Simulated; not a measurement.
# KCl: how the settings move a single-point run

How sensitive is a single-point run of KCl to its settings? A reference run comes first, then four runs with altered input. The cell is built on a prototype (zincblende) and needn't be the phase found in nature.

Computed with an electronic-structure code (reference: DFT, HSE06, plane waves, PAW, unless a step's input says otherwise).

**1. The structure to begin with**

It takes space group F-43m (No. 216, cubic). The conventional cell has a = 7.015 Å, b = 7.015 Å, c = 7.015 Å, α = 90.00°, β = 90.00°, γ = 90.00°. Around K (site symmetry -43m) lie 4 Cl at 3.04 Å. Cl (site symmetry -43m) is surrounded by 4 K at 3.04 Å.

Structure file:

```xyz
2
Lattice="0.0000 3.5073 3.5073 3.5073 0.0000 3.5073 3.5073 3.5073 0.0000" Properties=species:S:1:pos:R:3 pbc="T T T"
K     0.0000    0.0000    0.0000
Cl    1.7536    1.7536    1.7536
```

**2. Baseline**

input.yaml

```yaml
crystal:
  lattice:
    - [0.0, 3.5072828304, 3.5072828304]
    - [3.5072828304, 0.0, 3.5072828304]
    - [3.5072828304, 3.5072828304, 0.0]
  atoms:
    - { symbol: K, position: [0.0, 0.0, 0.0] }
    - { symbol: Cl, position: [0.25, 0.25, 0.25] }
kpoints:
  mp_grid: { grid: [4, 4, 4] }
hamiltonian:
  xc: hse06
scf:
  occupations: { method: fixed }
  n_extra_bands: 4
output:
  forces: true
  stress: true
  eigenvalues: true
  write_density: true
  write_potential: true
  elf: true
  volumetric_format: npy
```

Started as:

```console
$ dft run input.yaml --threads 4 --pin off --max-ram 3686MiB --backend cpu --events-out ev --progress --plain --runs-dir out
```

Standard output, cut to the lines that bear on the results:

```text
Warning: output.stress: scf.convergence.dr2_threshold = 1e-7 eV (the SCF's general default) is looser than the 2e-10 eV advised for a printed stress (1e-10 eV for each atom of the cell: 2). What an SCF threshold leaves in a stress goes as its square root, and in the free energy as the [...]
Warning: output.stress: scf.exx.energy_threshold = 1e-6 eV is looser than the 2e-8 eV advised for a stress under a hybrid functional (1e-8 eV for each atom of the cell: 2). Every SCF of the exchange loop can meet its threshold on dr2 while the loop round them stops early: no threshold on [...]
Warning: RAYON_NUM_THREADS=4 ignored (pool sized by the plan → 4); use --threads N
scf.n_extra_bands = 4 over 8 filled bands (N_el = 16.0): the run solves 12 bands
[...]
Pseudopotentials: kind: paw
Pseudopotential: K, paw, valence charge 9, recommended cutoff 420 eV (normal), K.paw
Pseudopotential: Cl, paw, valence charge 7, recommended cutoff 420 eV (normal), Cl.paw
Functional definition: HSE06
[...]
davidson cushion auto → on  (no smearing: the cushion is to keep the highest requested band from converging to the state above it; pin scf.eigensolver.cushion to override)
Crystal: 2 atoms, lattice volume = 86.286 Å³
Basis set: ecut = 420 eV, 1687 PW (Γ), exchange–correlation on 72×72×72 points (8 copies of the dense FFT grid, shifted against one another)
Bands: 12, of which v1, the nominal top of the filled ones, is band 8 counted from 1 (7 counted from 0)
Symmetry: 24 space group operations
Space group: F-43m (ITA 216), of the structure as read, at distance tolerance 4.4e-5 Å
k-points: 8 of 64 (time reversal used)
[...]
SCF iter   1: F=—  HF=-2621.032924 eV  |F-HF|=—  |Δ(HF+E_count)|=         —  Δρ=6.89e-4  dr2=5.96e-4  ethr=1.77e-3  ⟨swp⟩=2.4  Hψ=780  notcnv=0
[...]
SCF 1 stopped early in 2 iterations: F = -2621.032899 eV  dr2 = 5.49e-5
[...]
Frozen-core exchange: fock
[...]
SCF 2 stopped early in 5 iterations: F = -2622.686003 eV  dr2 = 6.88e-7
hybrid outer 1: dexx = +1.827e-3 eV, tail = 4.83e-6 eV
[...]
Frozen-core exchange: fock
[...]
SCF iter   3: F=-2622.686015 eV  HF=-2622.686015 eV  |F-HF|=7.69e-10  |Δ(HF+E_count)|=   6.57e-9  Δρ=1.08e-6  dr2=4.73e-9  ethr=1.68e-10  ⟨swp⟩=3.1  Hψ=259  notcnv=0
[...]
hybrid outer 2: dexx = +6.665e-8 eV, tail = 1.17e-8 eV, Δε = 1.45e-3 eV (about 8.09e-5 eV left of the loop's levels)
WARN: The input density's exchange-correlation potential varies sharply where the density is thin. Do not read a vacuum level from v_tot or v_xc, or from such a field of the output density. On a cell that repeats whose density bears no net charge and no dipole along the vacuum's axis use [...]
hybrid SCF converged: 2 outer / 8 inner (+2 warm-up), last move |dexx| = 6.67e-8 eV, tail = 1.17e-8 eV
Stability not checked: this state was not tested for a lower state beside it, because the functional holds exact exchange (a hybrid, or Hartree-Fock), whose exchange loop this test does not read (fock_operator; see scf.lower_state_search)
Free energy (F): -2622.686015 eV
Frozen-core exchange: fock
[...]
E sigma→0 (E₀):  -2622.686015 eV
Fermi energy:    -2.241236 eV
[...]
--- Forces (eV/Å), atoms counted from 1 ---
  atom   1  K      0.00000000    -0.00000000     0.00000000
  atom   2  Cl    -0.00000000     0.00000000     0.00000000
[...]
--- Stress (GPa, compression-positive) ---
        0.149649       0.000000      -0.000000
       -0.000000       0.149649       0.000000
       -0.000000       0.000000       0.149649
  P = ⅓ Tr σ = 0.1496 GPa (1.496 kbar)
--- Band table (eV; the first three rows and the last of 8) ---
  k-point 0: bands = ["-31.5132", "-15.1008", "-13.6580", "-13.6580", "-13.6580", "-2.2775", "-2.2775", "-2.2775", "3.7810", "8.7464", "8.7464", "9.7159"]
[...]
```

Wall time 12 s (4 threads of Arm Neoverse N1, shared host); peak memory 0.8 GiB.

**3. Changed: xc pbe, accuracy low**

input.yaml, as its differences from that of step 2:

```diff
@@ -11,3 +11,3 @@
 hamiltonian:
-  xc: hse06
+  xc: pbe
 scf:
@@ -19,5 +19,2 @@
   eigenvalues: true
-  write_density: true
-  write_potential: true
-  elf: true
-  volumetric_format: npy
+accuracy: low
```

Started as:

```console
$ dft run input.yaml --threads 4 --pin off --max-ram 3686MiB --backend cpu --events-out ev --progress --plain --runs-dir out
```

Standard output, cut to the lines that bear on the results:

```text
Warning: RAYON_NUM_THREADS=4 ignored (pool sized by the plan → 4); use --threads N
scf.n_extra_bands = 4 over 8 filled bands (N_el = 16.0): the run solves 12 bands
[...]
[... 3 set-up lines as earlier in the session ...]
Functional definition: PBE
[...]
Crystal: 2 atoms, lattice volume = 86.286 Å³
Basis set: ecut = 420 eV, 1687 PW (Γ), exchange–correlation on 72×72×72 points (8 copies of the dense FFT grid, shifted against one another)
Bands: 12, of which v1, the nominal top of the filled ones, is band 8 counted from 1 (7 counted from 0)
[... 2 set-up lines as earlier in the session ...]
k-points: 8 of 64 (time reversal used)
[...]
SCF iter   1: F=—  HF=-2621.034404 eV  |F-HF|=—  |Δ(HF+E_count)|=         —  Δρ=3.08e-4  dr2=1.58e-4  ethr=1.77e-3  ⟨swp⟩=4.6  Hψ=521  notcnv=0  defer=13
[...]
SCF iter   6: F=-2621.034208 eV  HF=-2621.034208 eV  |F-HF|=6.28e-11  |Δ(HF+E_count)|=   2.33e-8  Δρ=3.14e-7  dr2=8.86e-11  ethr=1.31e-11  ⟨swp⟩=5.5  Hψ=506  notcnv=0
[...]
SCF converged after 6 iterations
Free energy (F): -2621.034208 eV
[...]
E sigma→0 (E₀):  -2621.034208 eV
Fermi energy:    -1.262989 eV
[...]
--- Forces (eV/Å), atoms counted from 1 ---
  atom   1  K      0.00000000    -0.00000000     0.00000000
  atom   2  Cl    -0.00000000     0.00000000     0.00000000
[...]
--- Stress (GPa, compression-positive) ---
        0.279465       0.000000      -0.000000
       -0.000000       0.279465       0.000000
       -0.000000       0.000000       0.279465
  P = ⅓ Tr σ = 0.2795 GPa (2.795 kbar)
--- Band table (eV; the first three rows and the last of 8) ---
  k-point 0: bands = ["-28.5024", "-13.0083", "-11.9989", "-11.9989", "-11.9989", "-1.3025", "-1.3025", "-1.3025", "3.5124", "8.0782", "8.0782", "9.0659"]
[...]
```

It took 0.82 s on 4 threads of Arm Neoverse N1, shared host; peak memory 0.31 GiB.

Total energies don't compare across a change of functional; the gap on the mesh goes from 6.02 to 4.78 eV.

**4. Changing settings: xc pbe**

input.yaml, as its differences from that of step 2:

```diff
@@ -11,3 +11,3 @@
 hamiltonian:
-  xc: hse06
+  xc: pbe
 scf:
@@ -19,5 +19 @@
   eigenvalues: true
-  write_density: true
-  write_potential: true
-  elf: true
-  volumetric_format: npy
```

Started as:

```console
$ dft run input.yaml --threads 4 --pin off --max-ram 3686MiB --backend cpu --events-out ev --progress --plain --runs-dir out
```

Standard output, cut to the lines that bear on the results:

```text
Warning: RAYON_NUM_THREADS=4 ignored (pool sized by the plan → 4); use --threads N
scf.n_extra_bands = 4 over 8 filled bands (N_el = 16.0): the run solves 12 bands
[...]
[... 4 set-up lines as earlier in the session ...]
[...]
Crystal: 2 atoms, lattice volume = 86.286 Å³
Basis set: ecut = 420 eV, 1687 PW (Γ), exchange–correlation on 72×72×72 points (8 copies of the dense FFT grid, shifted against one another)
Bands: 12, of which v1, the nominal top of the filled ones, is band 8 counted from 1 (7 counted from 0)
[... 2 set-up lines as earlier in the session ...]
k-points: 8 of 64 (time reversal used)
[...]
SCF iter   1: F=—  HF=-2621.034404 eV  |F-HF|=—  |Δ(HF+E_count)|=         —  Δρ=3.08e-4  dr2=1.58e-4  ethr=1.77e-3  ⟨swp⟩=4.6  Hψ=521  notcnv=0  defer=13
[...]
SCF iter   6: F=-2621.034208 eV  HF=-2621.034208 eV  |F-HF|=6.28e-11  |Δ(HF+E_count)|=   2.33e-8  Δρ=3.14e-7  dr2=8.86e-11  ethr=1.31e-11  ⟨swp⟩=5.5  Hψ=506  notcnv=0
[...]
SCF converged after 6 iterations
Free energy (F): -2621.034208 eV
[...]
E sigma→0 (E₀):  -2621.034208 eV
Fermi energy:    -1.262989 eV
[...]
--- Forces (eV/Å), atoms counted from 1 ---
  atom   1  K      0.00000000    -0.00000000     0.00000000
  atom   2  Cl    -0.00000000     0.00000000     0.00000000
[...]
--- Stress (GPa, compression-positive) ---
        0.279465       0.000000      -0.000000
       -0.000000       0.279465       0.000000
       -0.000000       0.000000       0.279465
  P = ⅓ Tr σ = 0.2795 GPa (2.795 kbar)
--- Band table (eV; the first three rows and the last of 8) ---
  k-point 0: bands = ["-28.5024", "-13.0083", "-11.9989", "-11.9989", "-11.9989", "-1.3025", "-1.3025", "-1.3025", "3.5124", "8.0782", "8.0782", "9.0659"]
[...]
```

Run time: 0.81 s. Hardware: 4 threads of Arm Neoverse N1, shared host; peak memory 0.31 GiB.

Total energies don't compare across a change of functional; the gap on the mesh goes from 6.02 to 4.78 eV.

**5. Changing settings: q_mesh [1, 1, 1]**

input.yaml, as its differences from that of step 2:

```diff
@@ -15,2 +15,3 @@
   n_extra_bands: 4
+  exx: { q_mesh: [1, 1, 1] }
 output:
@@ -19,5 +20 @@
   eigenvalues: true
-  write_density: true
-  write_potential: true
-  elf: true
-  volumetric_format: npy
```

Started as:

```console
$ dft run input.yaml --threads 4 --pin off --max-ram 3686MiB --backend cpu --events-out ev --progress --plain --runs-dir out
```

Standard output, cut to the lines that bear on the results:

```text
Warning: scf.exx.q_mesh [1, 1, 1] is not taken up, since a mesh coarser than the k-mesh can give wrong forces and states. The exchange is summed over the k-mesh [4, 4, 4], as with the key left out
Warning: output.stress: scf.convergence.dr2_threshold = 1e-7 eV (the SCF's general default) is looser than the 2e-10 eV advised for a printed stress (1e-10 eV for each atom of the cell: 2). What an SCF threshold leaves in a stress goes as its square root, and in the free energy as the [...]
Warning: output.stress: scf.exx.energy_threshold = 1e-6 eV is looser than the 2e-8 eV advised for a stress under a hybrid functional (1e-8 eV for each atom of the cell: 2). Every SCF of the exchange loop can meet its threshold on dr2 while the loop round them stops early: no threshold on [...]
Warning: RAYON_NUM_THREADS=4 ignored (pool sized by the plan → 4); use --threads N
scf.n_extra_bands = 4 over 8 filled bands (N_el = 16.0): the run solves 12 bands
[...]
[... 4 set-up lines as earlier in the session ...]
[...]
SCF 2 stopped early in 5 iterations: F = -2622.686003 eV  dr2 = 6.88e-7
hybrid outer 1: dexx = +1.827e-3 eV, tail = 4.83e-6 eV
[...]
Frozen-core exchange: fock
[...]
SCF iter   3: F=-2622.686015 eV  HF=-2622.686015 eV  |F-HF|=7.69e-10  |Δ(HF+E_count)|=   6.57e-9  Δρ=1.08e-6  dr2=4.73e-9  ethr=1.68e-10  ⟨swp⟩=3.1  Hψ=259  notcnv=0
[...]
hybrid outer 2: dexx = +6.665e-8 eV, tail = 1.17e-8 eV, Δε = 1.45e-3 eV (about 8.09e-5 eV left of the loop's levels)
hybrid SCF converged: 2 outer / 8 inner (+2 warm-up), last move |dexx| = 6.67e-8 eV, tail = 1.17e-8 eV
Stability not checked: this state was not tested for a lower state beside it, because the functional holds exact exchange (a hybrid, or Hartree-Fock), whose exchange loop this test does not read (fock_operator; see scf.lower_state_search)
Free energy (F): -2622.686015 eV
Frozen-core exchange: fock
[...]
E sigma→0 (E₀):  -2622.686015 eV
Fermi energy:    -2.241236 eV
[...]
--- Forces (eV/Å), atoms counted from 1 ---
  atom   1  K      0.00000000    -0.00000000     0.00000000
  atom   2  Cl    -0.00000000     0.00000000     0.00000000
[...]
--- Stress (GPa, compression-positive) ---
        0.149649       0.000000      -0.000000
       -0.000000       0.149649       0.000000
       -0.000000       0.000000       0.149649
  P = ⅓ Tr σ = 0.1496 GPa (1.496 kbar)
--- Band table (eV; the first three rows and the last of 8) ---
  k-point 0: bands = ["-31.5132", "-15.1008", "-13.6580", "-13.6580", "-13.6580", "-2.2775", "-2.2775", "-2.2775", "3.7810", "8.7464", "8.7464", "9.7159"]
[...]
```

It took 12 s on 4 threads of Arm Neoverse N1, shared host; peak memory 0.79 GiB.

The log says that the typed q mesh is not taken up, so this run repeats the reference.

**6. Changed: symmetry.detect false**

input.yaml, as its differences from that of step 2:

```diff
@@ -8,2 +8,3 @@
     - { symbol: Cl, position: [0.25, 0.25, 0.25] }
+  symmetry: { detect: false }
 kpoints:
@@ -19,5 +20 @@
   eigenvalues: true
-  write_density: true
-  write_potential: true
-  elf: true
-  volumetric_format: npy
```

Started as:

```console
$ dft run input.yaml --threads 4 --pin off --max-ram 3686MiB --backend cpu --events-out ev --progress --plain --runs-dir out
```

Standard output, cut to the lines that bear on the results:

```text
Warning: a hybrid functional in a run whose symmetry group does not fold −k onto k at every point of the mesh: there the points k and −k of kpoints.mp_grid are solved apart, and the exchange loop can end, converged, in a state whose levels at the two differ, below the state that time [...]
Warning: output.stress: scf.convergence.dr2_threshold = 1e-7 eV (the SCF's general default) is looser than the 2e-10 eV advised for a printed stress (1e-10 eV for each atom of the cell: 2). What an SCF threshold leaves in a stress goes as its square root, and in the free energy as the [...]
Warning: output.stress: scf.exx.energy_threshold = 1e-6 eV is looser than the 2e-8 eV advised for a stress under a hybrid functional (1e-8 eV for each atom of the cell: 2). Every SCF of the exchange loop can meet its threshold on dr2 while the loop round them stops early: no threshold on [...]
Warning: RAYON_NUM_THREADS=4 ignored (pool sized by the plan → 4); use --threads N
scf.n_extra_bands = 4 over 8 filled bands (N_el = 16.0): the run solves 12 bands
[...]
[... 4 set-up lines as earlier in the session ...]
[...]
Frozen-core exchange: fock
[...]
hybrid outer 1: dexx = +1.824e-3 eV, tail = 3.54e-6 eV
[...]
Frozen-core exchange: fock
[...]
SCF iter   4: F=-2622.686015 eV  HF=-2622.686015 eV  |F-HF|=2.80e-10  |Δ(HF+E_count)|=   1.90e-8  Δρ=1.05e-6  dr2=4.89e-10  ethr=1.27e-11  ⟨swp⟩=5.2  Hψ=2977  notcnv=0  defer=140
[...]
hybrid outer 2: dexx = +5.569e-8 eV, tail = 3.30e-9 eV, Δε = 1.50e-3 eV (about 4.60e-5 eV left of the loop's levels), ΔF = 2.38e-4 eV/Å (tail 1.24e-4)
hybrid SCF converged: 2 outer / 10 inner (+2 warm-up), last move |dexx| = 5.57e-8 eV, tail = 3.30e-9 eV
Stability not checked: this state was not tested for a lower state beside it, because the functional holds exact exchange (a hybrid, or Hartree-Fock), whose exchange loop this test does not read (fock_operator; see scf.lower_state_search)
Free energy (F): -2622.686015 eV
Frozen-core exchange: fock
[...]
E sigma→0 (E₀):  -2622.686015 eV
Fermi energy:    -2.241294 eV
[...]
--- Forces (eV/Å), atoms counted from 1 ---
  atom   1  K     -0.00000446    -0.00000788     0.00000560
  atom   2  Cl     0.00000373    -0.00000460    -0.00000635
[...]
--- Stress (GPa, compression-positive) ---
        0.148660       0.000002      -0.000001
        0.000002       0.148661      -0.000006
       -0.000001      -0.000006       0.148652
  P = ⅓ Tr σ = 0.1487 GPa (1.487 kbar)
--- Band table (eV; the first three rows and the last of 64) ---
  k-point 0: bands = ["-31.5132", "-15.1009", "-13.6579", "-13.6579", "-13.6579", "-2.2776", "-2.2776", "-2.2776", "3.7810", "8.7464", "8.7464", "9.7159"]
[...]
```

Wall time 1.7 min (4 threads of Arm Neoverse N1, shared host); peak memory 1 GiB.

With the changed use of symmetry the energy agrees within 0.5 meV/atom.

**7. All runs together**

| run | ending | energy change | pressure (GPa) | gap (eV) | force (eV/Å) | cycles | time |
| --- | --- | --- | --- | --- | --- | --- | --- |
| reference | converged | 0 | 0.1 | 6.02 | 0.00 | 10 | 12 s |
| 1: xc pbe, accuracy low | converged | not comparable | 0.3 | 4.78 | 0.00 | 6 | 0.82 s |
| 2: xc pbe | converged | not comparable | 0.3 | 4.78 | 0.00 | 6 | 0.81 s |
| 3: q_mesh [1, 1, 1] | converged | - | 0.1 | 6.02 | 0.00 | 10 | 12 s |
| 4: symmetry.detect false | converged | 0.0 meV/atom | 0.1 | 6.02 | 0.00 | 12 | 1.7 min |

Times don't compare one to one where runs were asked for different outputs or read a saved state (see the inputs); cycles may leave out searches for a lower state.

Residual by cycle in the longest SCF loop of each run; runs are numbered as in the table. The quantity is the density residual dr2, in eV.

```csv
cycle,reference,run 1,run 2,run 3,run 4
1,0.00467,1.6e-4,1.6e-4,0.00467,0.00456
2,7.1e-4,1.8e-5,1.8e-5,7.1e-4,7.2e-4
3,1.5e-4,1.5e-6,1.5e-6,1.5e-4,1.7e-4
4,3.4e-6,5.8e-8,5.8e-8,3.4e-6,2.8e-6
5,6.9e-7,2.1e-9,2.1e-9,6.9e-7,7.6e-7
6,-,8.9e-11,8.9e-11,-,5.1e-8
```

**Reading.** «symmetry.detect false» leaves the energy as it was. Of the variants the dearest is «symmetry.detect false» (1.7 min), the cheapest «xc pbe» (0.81 s), on a shared host.
